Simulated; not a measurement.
Predict the output of the script below (the Python package of the program (0.2.0)).

`bde.py`
```python
import dft as az


def total_energy(molecule, charge=0, unpaired=0):
    calc = molecule.calculation().basis(gaussian="def2-SVPD").functional("r2scan0")
    if charge:
        calc = calc.charge(charge)
    if unpaired:
        calc = calc.spin("collinear", total=unpaired)
    return calc.run(threads=1, backend="cpu").report["free_energy_ev"]

def without(molecule, index):
    rest = az.Crystal.molecule()
    for i, site in enumerate(molecule.cartesian_sites):
        if i != index:
            rest = rest.atom(site.symbol, site.position_ang)
    return rest


def main() -> None:
    system = (
        az.Crystal.molecule()
        .atom("O", (0.3652, -1.3879, 1.8096))
        .atom("C", (0.3307, -0.3263, 1.1279))
        .atom("B", (0.1351, -0.3979, -0.4362))
        .atom("F", (0.0621, -1.666, -1.0774))
        .atom("Te", (0.198, 1.4473, -1.6465))
        .atom("H", (0.4659, 0.6539, 1.6115))
        .atom("H", (-1.4957, 1.609, -1.4346))
    )

    whole = total_energy(system, 0)
    hydrogen = total_energy(az.Crystal.molecule().atom("H", (0, 0, 0)), 0, 1)
    print(f"E(molecule) = {whole:.5f} eV, E(H) = {hydrogen:.5f} eV")
    for index in [5, 6]:
        radical = total_energy(without(system, index), 0, 1)
        print(f"H{index}: homolysis {(radical + hydrogen - whole):.3f} eV")
        anion = total_energy(without(system, index), -1)
        print(f"H{index}: loss of a proton {(anion - whole):.3f} eV")


if __name__ == "__main__":
    main()
```

`python bde.py` gives:
```text
E(molecule) = -13796.16229 eV, E(H) = -13.58464 eV
H5: homolysis 4.150 eV
H5: loss of a proton 16.463 eV
H6: homolysis 2.483 eV
H6: loss of a proton 12.978 eV
```

Caveats:
- Total energies depend on the basis set; only differences at equal settings carry meaning.
- The geometry is a force-field or estimated start, not a minimum of this method, and the basis set is short of its limit. All parts are taken at fixed geometry, without zero-point energy.
- def2 sets replace the cores of elements past krypton by effective core potentials.
- The spin-orbit lowering of heavy atoms is left out.
- Timing: 63 s on 1 thread of Intel(R) Xeon(R) 6975P-C (Granite Rapids), with other jobs on the host, peak memory 0.66 GiB.

(Lines on the test bed's own set-up are left out of the output.)
